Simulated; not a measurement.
# H3Pt: a trial structure relaxed, part 2 of 3

Aim: relax H3Pt from this start, BiF3 (D0_3) type (Fm-3m, No. 225), and see where it ends.

DFT PBE, scalar-relativistic, plane waves, PAW. Earlier steps stand in the parts before.

## 4. Relaxing cell and atoms (candidate A)

The input, input.yaml:

```yaml
crystal:
  lattice:
    - [0.0, 2.3732234415, 2.3732234415]
    - [2.3732234415, 0.0, 2.3732234415]
    - [2.3732234415, 2.3732234415, 0.0]
  atoms:
    - { symbol: H, position: [0.5, 0.5, 0.5] }
    - { symbol: H, position: [0.25, 0.25, 0.25] }
    - { symbol: H, position: [0.75, 0.75, 0.75] }
    - { symbol: Pt, position: [0.0, 0.0, 0.0] }
basis:
  ecutwfc: 420
kpoints:
  mp_grid: { grid: [16, 16, 16] }
hamiltonian:
  xc: pbe
scf:
  occupations: { method: gaussian, width: 0.1 }
output:
  forces: true
  stress: true
  eigenvalues: true
relax:
  adjacent_minimum: "off"
  f_tol: 0.01
  max_steps: 80
  cell: { stress_tol: 0.05 }
```

Command:

```console
$ dft run input.yaml --threads 1 --pin off --max-ram 2560MiB --backend cpu --events-out ev --progress --plain --runs-dir out
```

Output:

```text
Warning: RAYON_NUM_THREADS=1 ignored (pool sized by the plan → 1); use --threads N
Engine: dft, x86_64-unknown-linux-gnu
Pseudopotentials: kind: paw
Pseudopotential: H, paw, valence charge 1, recommended cutoff 420 eV (normal), H.paw
Pseudopotential: Pt, paw, valence charge 18, recommended cutoff 420 eV (normal), Pt.paw
Functional definition: PBE
  parameter kappa = 0.804
  parameter beta = 0.06672455060314922
  exchange = pbe_x(kappa = kappa, mu = beta*pi^2/3)
  correlation = pbe_c(beta = beta)
Crystal: 4 atoms, lattice volume = 26.733 Å³
Basis set: ecut = 420 eV, 531 PW (Γ), exchange–correlation on 48×48×48 points (8 copies of the dense FFT grid, shifted against one another)
Bands: 15, of which v1, the nominal top of the filled ones, is band 11 counted from 1 (10 counted from 0)
Symmetry: 48 space group operations
Space group: Fm-3m (ITA 225), of the structure as read, at distance tolerance 3.0e-5 Å
k-points: 145 of 4096
Non-local potential: H, projectors of the file, l = 0: 2, l = 1: 1
Non-local potential: Pt, projectors of the file, l = 0: 3, l = 1: 2, l = 2: 2, l = 3: 1
PAW form: soft (Blöchl's): semilocal exchange-correlation on the pseudo side does not see the compensation charge
PAW one-centre angular grid: H, 110 points (default); XC on 64 Gauss nodes
PAW one-centre angular grid: Pt, 590 points (default); XC on 64 Gauss nodes
Initial density: superposition of atomic densities (neutral atoms: chi_scale 0, normalization atom), corrected by the library's trained network
Initial wavefunctions: pseudopotential atomic-orbital guess
Functional: x = pbe(κ = 0.804, μ = 0.2195149727645171), c = pbe(β = 0.06672455060314922)
SCF iter   1: F=—  HF=-12567.061826 eV  |F-HF|=—  |Δ(HF+E_count)|=         —  Δρ=1.32e-2  dr2=1.01e-2  ethr=1.77e-3  ⟨swp⟩=4.4  Hψ=9803  notcnv=0
preconditioner: auto → none  [metal: Δε(μ)=0.019 eV  Ē_g=10.234 eV  σ=0.100 eV  W_gap=0.11  n_scr=8 (ndim 8)  ℏωp=25.9 eV  f_vac=0.000  D(μ)=1.19/eV (n_scr^D=14)  sad-step TF]
SCF iter   2: F=—  HF=-12567.063737 eV  |F-HF|=—  |Δ(HF+E_count)|=   1.91e-3  Δρ=7.41e-3  dr2=4.57e-3  ethr=4.83e-5  ⟨swp⟩=1.0  Hψ=3337  notcnv=0
SCF iter   3: F=—  HF=-12567.063757 eV  |F-HF|=—  |Δ(HF+E_count)|=   1.95e-5  Δρ=8.45e-4  dr2=1.24e-4  ethr=2.18e-5  ⟨swp⟩=2.0  Hψ=2991  notcnv=0
SCF iter   4: F=—  HF=-12567.063738 eV  |F-HF|=—  |Δ(HF+E_count)|=   1.89e-5  Δρ=2.09e-4  dr2=9.64e-6  ethr=5.88e-7  ⟨swp⟩=2.8  Hψ=3762  notcnv=0
SCF iter   5: F=—  HF=-12567.063740 eV  |F-HF|=—  |Δ(HF+E_count)|=   1.85e-6  Δρ=4.08e-5  dr2=3.67e-7  ethr=4.59e-8  ⟨swp⟩=1.4  Hψ=2538  notcnv=0
SCF iter   6: F=-12567.063740 eV  HF=-12567.063740 eV  |F-HF|=5.42e-10  |Δ(HF+E_count)|=   1.93e-8  Δρ=4.02e-6  dr2=2.64e-9  ethr=4.76e-10  ⟨swp⟩=4.9  Hψ=7485  notcnv=0
SCF 1 converged in 6 iterations: F = -12567.063740 eV  dr2 = 2.64e-9
relax step   1: F+E_penalty+E_count = -12567.06373980 eV  Δ(F+E_penalty+E_count) = +0.000e0 eV  max|allowed force component| = 5.782e-19 eV/Å  Δτ_max = 0.0000 Å  P = -0.641 GPa  Ω = 26.733 Å³  (6 SCF iters, dr2 threshold 1.00e-7 eV, accepted)
Crystal: 4 atoms, lattice volume = 26.442 Å³
Initial density: handed on by an earlier stage of this run
Initial wavefunctions: those handed on with the density
iter 1 solved again at ethr=2.69e-6 eV; its pass at ethr=3.10e-3 eV (dr2=5.65e-4 eV) is discarded
SCF iter   1: F=—  HF=-12567.063981 eV  |F-HF|=—  |Δ(HF+E_count)|=         —  Δρ=1.40e-3  dr2=6.12e-4  ethr=2.69e-6  ⟨swp⟩=2.5  Hψ=12966  notcnv=0
preconditioner: auto → none  [metal: Δε(μ)=0.008 eV  Ē_g=10.309 eV  σ=0.100 eV  W_gap=0.04  n_scr=8 (ndim 8)  ℏωp=26.0 eV  f_vac=0.000  D(μ)=1.18/eV (n_scr^D=14)]
SCF iter   2: F=—  HF=-12567.063866 eV  |F-HF|=—  |Δ(HF+E_count)|=   1.15e-4  Δρ=6.31e-4  dr2=1.00e-4  ethr=2.69e-6  ⟨swp⟩=1.0  Hψ=2175  notcnv=0
SCF iter   3: F=—  HF=-12567.063840 eV  |F-HF|=—  |Δ(HF+E_count)|=   2.59e-5  Δρ=1.36e-4  dr2=5.12e-6  ethr=4.76e-7  ⟨swp⟩=1.0  Hψ=2175  notcnv=0
iter 4 did not close the SCF: its close was put off for the readings that it lacked (scf_convergence_deferred on its scf_iter line)
SCF iter   4: F=-12567.063839 eV  HF=-12567.063839 eV  |F-HF|=4.44e-8  |Δ(HF+E_count)|=   9.88e-7  Δρ=2.31e-5  dr2=5.56e-8  ethr=2.44e-8  ⟨swp⟩=2.1  Hψ=2785  notcnv=0
iter 5 did not close the SCF: its close was put off for the readings that it lacked (scf_convergence_deferred on its scf_iter line)
SCF iter   5: F=-12567.063839 eV  HF=-12567.063839 eV  |F-HF|=4.04e-10  |Δ(HF+E_count)|=   4.52e-8  Δρ=3.17e-6  dr2=1.37e-9  ethr=2.65e-10  ⟨swp⟩=2.2  Hψ=3174  notcnv=0
SCF iter   6: F=-12567.063839 eV  HF=-12567.063839 eV  |F-HF|=5.46e-12  |Δ(HF+E_count)|=  2.02e-10  Δρ=3.68e-7  dr2=1.95e-11  ethr=6.52e-12  ⟨swp⟩=1.0  Hψ=6490  notcnv=0
SCF 2 converged in 6 iterations: F = -12567.063839 eV  dr2 = 1.95e-11
relax step   2: F+E_penalty+E_count = -12567.06383890 eV  Δ(F+E_penalty+E_count) = -9.910e-5 eV  max|allowed force component| = 8.132e-19 eV/Å  Δτ_max = 0.0000 Å  P = +1.031 GPa  Ω = 26.442 Å³  energy of the carried Pulay correction = +4.378e-4 eV  (6 SCF iters, dr2 threshold 4.00e-7 eV, rejected (line search))
Crystal: 4 atoms, lattice volume = 26.621 Å³
iter 1 solved again at ethr=9.56e-7 eV; its pass at ethr=3.10e-3 eV (dr2=2.01e-4 eV) is discarded
SCF iter   1: F=—  HF=-12567.064192 eV  |F-HF|=—  |Δ(HF+E_count)|=         —  Δρ=8.65e-4  dr2=2.38e-4  ethr=9.56e-7  ⟨swp⟩=2.4  Hψ=12501  notcnv=0
preconditioner: auto → none  [metal: Δε(μ)=0.010 eV  Ē_g=10.262 eV  σ=0.100 eV  W_gap=0.06  n_scr=8 (ndim 8)  ℏωp=25.9 eV  f_vac=0.000  D(μ)=1.19/eV (n_scr^D=14)]
SCF iter   2: F=—  HF=-12567.064148 eV  |F-HF|=—  |Δ(HF+E_count)|=   4.39e-5  Δρ=3.90e-4  dr2=3.84e-5  ethr=9.56e-7  ⟨swp⟩=1.0  Hψ=2193  notcnv=0
SCF iter   3: F=—  HF=-12567.064139 eV  |F-HF|=—  |Δ(HF+E_count)|=   9.54e-6  Δρ=8.68e-5  dr2=2.14e-6  ethr=1.83e-7  ⟨swp⟩=1.0  Hψ=2175  notcnv=0
SCF iter   4: F=—  HF=-12567.064136 eV  |F-HF|=—  |Δ(HF+E_count)|=   2.57e-6  Δρ=1.44e-5  dr2=2.12e-8  ethr=1.02e-8  ⟨swp⟩=2.2  Hψ=2819  notcnv=0
SCF iter   5: F=—  HF=-12567.064136 eV  |F-HF|=—  |Δ(HF+E_count)|=   1.82e-8  Δρ=2.07e-6  dr2=6.54e-10  ethr=1.01e-10  ⟨swp⟩=2.4  Hψ=3297  notcnv=0
SCF iter   6: F=-12567.064136 eV  HF=-12567.064136 eV  |F-HF|=9.09e-12  |Δ(HF+E_count)|=  1.24e-10  Δρ=2.17e-7  dr2=8.94e-12  ethr=1.00e-12  ⟨swp⟩=4.0  Hψ=7191  notcnv=0
SCF 3 converged in 6 iterations: F = -12567.064136 eV  dr2 = 8.94e-12
relax step   3: F+E_penalty+E_count = -12567.06413630 eV  Δ(F+E_penalty+E_count) = -3.965e-4 eV  max|allowed force component| = 8.674e-19 eV/Å  Δτ_max = 0.0000 Å  P = -0.007 GPa  Ω = 26.621 Å³  energy of the carried Pulay correction = +1.684e-4 eV  (6 SCF iters, accepted)
Initial wavefunctions: pseudopotential atomic-orbital guess (no wavefunctions were taken with the density)
iter 1 solved again at ethr=7.43e-9 eV; its pass at ethr=3.10e-3 eV (dr2=1.56e-6 eV) is discarded
SCF iter   1: F=—  HF=-12567.063963 eV  |F-HF|=—  |Δ(HF+E_count)|=         —  Δρ=1.67e-5  dr2=1.22e-8  ethr=7.43e-9  ⟨swp⟩=3.1  Hψ=16156  notcnv=0
preconditioner: auto → none  [metal: Δε(μ)=0.004 eV  Ē_g=10.259 eV  σ=0.100 eV  W_gap=0.02  n_scr=8 (ndim 8)  ℏωp=25.9 eV  f_vac=0.000  D(μ)=1.19/eV (n_scr^D=14)]
SCF iter   2: F=—  HF=-12567.063964 eV  |F-HF|=—  |Δ(HF+E_count)|=   9.09e-7  Δρ=7.93e-6  dr2=2.03e-9  ethr=5.79e-11  ⟨swp⟩=2.5  Hψ=3638  notcnv=0
SCF iter   3: F=—  HF=-12567.063964 eV  |F-HF|=—  |Δ(HF+E_count)|=   7.66e-9  Δρ=1.15e-6  dr2=6.67e-11  ethr=9.69e-12  ⟨swp⟩=2.1  Hψ=3088  notcnv=0
iter 4 did not close the SCF: its close was put off for the readings that it lacked (scf_convergence_deferred on its scf_iter line)
SCF iter   4: F=-12567.063964 eV  HF=-12567.063964 eV  |F-HF|=1.82e-12  |Δ(HF+E_count)|=  2.00e-10  Δρ=1.52e-7  dr2=1.51e-12  ethr=1.00e-12  ⟨swp⟩=2.2  Hψ=2810  notcnv=0
iter 5 did not close the SCF: its close was put off for the readings that it lacked (scf_convergence_deferred on its scf_iter line)
SCF iter   5: F=-12567.063964 eV  HF=-12567.063964 eV  |F-HF|=7.28e-12  |Δ(HF+E_count)|=  3.64e-12  Δρ=1.61e-8  dr2=6.18e-14  ethr=1.00e-12  ⟨swp⟩=1.0  Hψ=2175  notcnv=0
iter 6 did not close the SCF: its close was put off for the readings that it lacked (scf_convergence_deferred on its scf_iter line)
SCF iter   6: F=-12567.063964 eV  HF=-12567.063964 eV  |F-HF|=1.82e-12  |Δ(HF+E_count)|=    0.00e0  Δρ=3.75e-9  dr2=3.53e-15  ethr=1.00e-12  ⟨swp⟩=1.0  Hψ=2175  notcnv=0
iter 7 did not close the SCF: its close was put off for the readings that it lacked (scf_convergence_deferred on its scf_iter line)
SCF iter   7: F=-12567.063964 eV  HF=-12567.063964 eV  |F-HF|=5.46e-12  |Δ(HF+E_count)|=  1.82e-12  Δρ=3.36e-10  dr2=2.30e-17  ethr=1.00e-12  ⟨swp⟩=1.0  Hψ=2175  notcnv=0
SCF iter   8: F=-12567.063964 eV  HF=-12567.063964 eV  |F-HF|=1.82e-12  |Δ(HF+E_count)|=  7.28e-12  Δρ=5.38e-11  dr2=5.41e-19  ethr=1.00e-12  ⟨swp⟩=1.0  Hψ=4930  notcnv=0
SCF 4 converged in 8 iterations: F = -12567.063964 eV  dr2 = 5.41e-19
relax step   4: F+E_penalty+E_count = -12567.06396417 eV  Δ(F+E_penalty+E_count) = +1.721e-4 eV  max|allowed force component| = 5.421e-19 eV/Å  Δτ_max = 0.0000 Å  P = -0.009 GPa  Ω = 26.621 Å³  stress off target by 8.82e-3 GPa  SCF on the basis re-selected at this cell (its energy is not comparable with the rows above)  (8 SCF iters)
basis re-selected at this cell: Δ(F+E_penalty+E_count) = +1.721e-4 eV, ΔP = -0.001 GPa vs the last step (what re-selecting the basis moved, of the pressure what is left beyond the Pulay correction that the steps carried, after the strain that the cell walked since its last selection, with what the two solves' SCF thresholds leave and, on support functions, any second-order correction that the steps lacked; it is no measure of the basis error at this ecutwfc). This SCF's stress stands 8.82e-3 GPa from its target on what of the cell is left free (relax.cell.stress_tol is 5.00e-2 GPa) and its largest allowed force component is 5.42e-19 eV/Å (relax.f_tol is 1.00e-2 eV/Å): within both
SCF converged after 8 iterations
Free energy (F): -12567.063964 eV
Harris-Foulkes:  -12567.063964 eV  (|F-HF|=1.82e-12)
Internal energy: -12567.058006 eV  (E = F + TS)
E sigma→0 (E₀):  -12567.060985 eV
Entropy (-TS):   -0.005958 eV (-1.489 meV/atom)
Fermi energy:    15.113563 eV
--- Per-component energies (eV) ---
  E_band       = -266.505861
  E_kinetic    = 674.606726
  E_local      = -2022.498058  (includes V_loc(G=0)·N_el)
  E_nonlocal   = 205.078596
  E_hartree    = 751.454243
  E_xc         = -286.927072
  E_vxc        = -335.501321  (∫ρ·V_xc dr)
  E_paw        = -9455.903727  (= ΣΔE_a)
  E_vpaw       = -291.097933  (= ΣTr[D̂ρ^β])
  E_aug_tail   = -0.002357  (compensation charges beyond the density's cutoff)
  E_ewald      = -2432.866357
  E_smearing   = -0.005958  (= −TS)
  E_closure    = 0.000000  (closes the sum)
  Σ components = -12567.063964   (vs F -12567.063964, Δ=0.00e0)
--- Forces (eV/Å), atoms counted from 1 ---
  atom   1  H      0.00000000    -0.00000000    -0.00000000
  atom   2  H      0.00000000     0.00000000     0.00000000
  atom   3  H      0.00000000     0.00000000     0.00000000
  atom   4  Pt    -0.00000000     0.00000000     0.00000000
  max |Σ_I F_I| component: 7.23e-19 eV/Å
--- Stress (GPa, compression-positive) ---
       -0.008818       0.000000      -0.000000
        0.000000      -0.008818       0.000000
        0.000000      -0.000000      -0.008818
  P = ⅓ Tr σ = -0.0088 GPa (-0.088 kbar)
--- Band table (eV; the first three rows and the last of 145) ---
  k-point 0: bands = ["-84.0370", "-38.2753", "-38.2753", "-38.2753", "1.8640", "10.5321", "10.5321", "10.5321", "11.7540", "11.7540", "14.0907", "17.1303", "25.8811", "25.8811", "25.8811"]
  k-point 1: bands = ["-84.0369", "-38.2775", "-38.2756", "-38.2756", "1.9529", "10.3077", "10.5632", "10.5632", "11.7355", "11.7355", "14.3797", "16.9578", "25.7348", "25.9550", "25.9550"]
  k-point 2: bands = ["-84.0367", "-38.2836", "-38.2766", "-38.2766", "2.2159", "9.7960", "10.6425", "10.6425", "11.6972", "11.6972", "15.0494", "16.5186", "24.8630", "26.1398", "26.1398"]
  k-point 144: bands = ["-84.0347", "-38.3131", "-38.3131", "-38.2969", "7.4460", "7.4460", "7.5710", "11.3283", "12.5634", "14.8206", "14.8206", "14.9797", "15.5976", "25.3180", "25.3180"]
--- Relaxed structure (3 steps of the walk, 2 accepted, 1 SCFs on fresh bases) ---
  F+E_penalty+E_count = -12567.06396417 eV   max|allowed force component| = 5.421e-19 eV/Å   (the final SCF, on the basis selected at the relaxed cell)
  cell:  # Å, volume = 26.6206 Å³
    - [-2.038148813158236e-34, 2.369897057989351, 2.369897057989351]
    - [2.369897057989351, -1.5286116098686765e-34, 2.369897057989351]
    - [2.369897057989351, 2.369897057989351, -7.6430580493433856e-34]
  atoms:
    - { symbol: H, position: [0.5, 0.5, 0.5] }
    - { symbol: H, position: [0.25, 0.25, 0.25] }
    - { symbol: H, position: [0.75, 0.75, 0.75] }
    - { symbol: Pt, position: [-7.323707866051358e-35, 1.0031280382196568e-34, 8.673153664095805e-35] }
```

Run time: 6.6 s. Hardware: 1 thread of Intel Xeon 6975P-C (Granite Rapids), shared host; peak memory 0.38 GiB.

Step by step:

```
step  energy from step 1 (eV/cell)  largest force component (eV/Å)  pressure (GPa)  volume (Å³)
   1                        0.0000                          0.0000           -0.64        26.73
   2                       -0.0001                          0.0000            1.03        26.44
   3                       -0.0004                          0.0000           -0.01        26.62
   4                       -0.0002                          0.0000           -0.01        26.62
```

Step 1 is the start. Step 4 repeats the geometry before it on a plane-wave basis chosen anew for that cell, so its energy need not be comparable with the rows above. Step 2 was tried and not accepted.

Lengths and angles in the start's conventional setting:

|  | before | after | change |
| --- | --- | --- | --- |
| a (Å) | 4.746 | 4.740 | -0.1 % |
| b (Å) | 4.746 | 4.740 | -0.1 % |
| c (Å) | 4.746 | 4.740 | -0.1 % |
| volume (Å³/atom) | 6.68 | 6.66 | -0.4 % |
| shortest distance (Å) | 2.055 | 2.052 | -0.1 % |
| space group (0.01 Å) | Fm-3m | Fm-3m | same |

The run keeps the 48 symmetry operations of the start, so it could not have lowered the symmetry.

## 5. Changing settings: scf.algorithm direct_min

The input, input.yaml:

```yaml
crystal:
  lattice:
    - [0.0, 2.369897058, 2.369897058]
    - [2.369897058, 0.0, 2.369897058]
    - [2.369897058, 2.369897058, 0.0]
  atoms:
    - { symbol: H, position: [0.5, 0.5, 0.5] }
    - { symbol: H, position: [0.25, 0.25, 0.25] }
    - { symbol: H, position: [0.75, 0.75, 0.75] }
    - { symbol: Pt, position: [0.0, 0.0, 0.0] }
basis:
  ecutwfc: 420
kpoints:
  mp_grid: { grid: [16, 16, 16] }
hamiltonian:
  xc: pbe
scf:
  occupations: { method: gaussian, width: 0.1 }
  algorithm: direct_min
output:
  forces: true
  eigenvalues: true
  stress: true
```

Command:

```console
$ dft run input.yaml --threads 1 --pin off --max-ram 2560MiB --backend cpu --events-out ev --progress --plain --runs-dir out
```

Output, cut to the lines that bear on the results:

```text
Warning: RAYON_NUM_THREADS=1 ignored (pool sized by the plan → 1); use --threads N
[...]
[... 4 set-up lines as earlier in the session ...]
[...]
Crystal: 4 atoms, lattice volume = 26.621 Å³
[...]
  atom   4  Pt     0.00000000    -0.00000000    -0.00000000
[...]
--- Stress (GPa, compression-positive) ---
       -0.008394       0.000000       0.000000
        0.000000      -0.008394      -0.000000
        0.000000       0.000000      -0.008394
  P = ⅓ Tr σ = -0.0084 GPa (-0.084 kbar)
--- Band table (eV; the first three rows and the last of 145) ---
  k-point 0: bands = ["-84.0369", "-38.2752", "-38.2752", "-38.2752", "1.8640", "10.5321", "10.5321", "10.5321", "11.7540", "11.7540", "14.0907", "17.1305", "25.8811", "25.8811", "25.8811"]
[...]
```

Run time: 3.1 s. Hardware: 1 thread of Intel Xeon 6975P-C (Granite Rapids), shared host; peak memory 0.43 GiB.

| run | ending | energy change | pressure (GPa) | gap (eV) | force (eV/Å) | cycles | time |
| --- | --- | --- | --- | --- | --- | --- | --- |
| step 4 | converged | 0 | 0.0 | 0.00 | 0.00 | - | 6.6 s |
| variant | converged | 0.0 meV/atom | 0.0 | 0.00 | 0.00 | 4 | 3.1 s |

The changed solver doesn't alter the result here (within 0.5 meV/atom).

## 6. Stability test: the unmoved cell on a coarse mesh (candidate A)

The input, input.yaml:

```yaml
crystal:
  lattice:
    - [-2.369897058, 0.0, -2.369897058]
    - [-2.369897058, -2.369897058, 0.0]
    - [-4.739794116, 2.369897058, 2.369897058]
  atoms:
    - { symbol: H, position: [0.25, 0.25, 0.25] }
    - { symbol: H, position: [0.75, 0.75, 0.75] }
    - { symbol: H, position: [0.625, 0.625, 0.125] }
    - { symbol: H, position: [0.125, 0.125, 0.625] }
    - { symbol: H, position: [0.875, 0.875, 0.375] }
    - { symbol: H, position: [0.375, 0.375, 0.875] }
    - { symbol: Pt, position: [0.5, 0.5, 0.5] }
    - { symbol: Pt, position: [1.0, 1.0, 0.0] }
basis:
  ecutwfc: 420
kpoints:
  mp_grid: { grid: [12, 12, 12] }
hamiltonian:
  xc: pbe
scf:
  occupations: { method: gaussian, width: 0.1 }
output:
  forces: true
  stress: true
  eigenvalues: true
```

Command:

```console
$ dft run input.yaml --threads 1 --pin off --max-ram 2560MiB --backend cpu --events-out ev --progress --plain --runs-dir out
```

Output, cut to the lines that bear on the results:

```text
[...]
SCF converged after 6 iterations
Free energy (F): -25134.126610 eV
[...]
E sigma→0 (E₀):  -25134.119946 eV
Entropy (-TS):   -0.013327 eV (-1.666 meV/atom)
Fermi energy:    15.112363 eV
[...]
--- Forces (eV/Å), atoms counted from 1 ---
  atom   1  H      0.00000000     0.00000000    -0.00000000
  atom   2  H      0.00000000     0.00000000    -0.00000000
  atom   3  H      0.00309326    -0.00309326    -0.00309326
[...]
  atom   5  H     -0.00309326     0.00309326     0.00309326
  atom   6  H     -0.00309326     0.00309326     0.00309326
  atom   7  Pt    -0.00000000    -0.00000000    -0.00000000
  atom   8  Pt    -0.00000000     0.00000000    -0.00000000
[...]
--- Stress (GPa, compression-positive) ---
        0.042388      -0.011700      -0.011700
       -0.011700       0.042388       0.011700
       -0.011700       0.011700       0.042388
  P = ⅓ Tr σ = 0.0424 GPa (0.424 kbar)
--- Band table (eV; the first three rows and the last of 189) ---
[...]
```

Run time: 5.2 s. Hardware: 1 thread of Intel Xeon 6975P-C (Granite Rapids), shared host; peak memory 0.5 GiB.

The cell is 2 times the relaxed one, so that distortions of longer period can show.

[end of part 2 of 3]
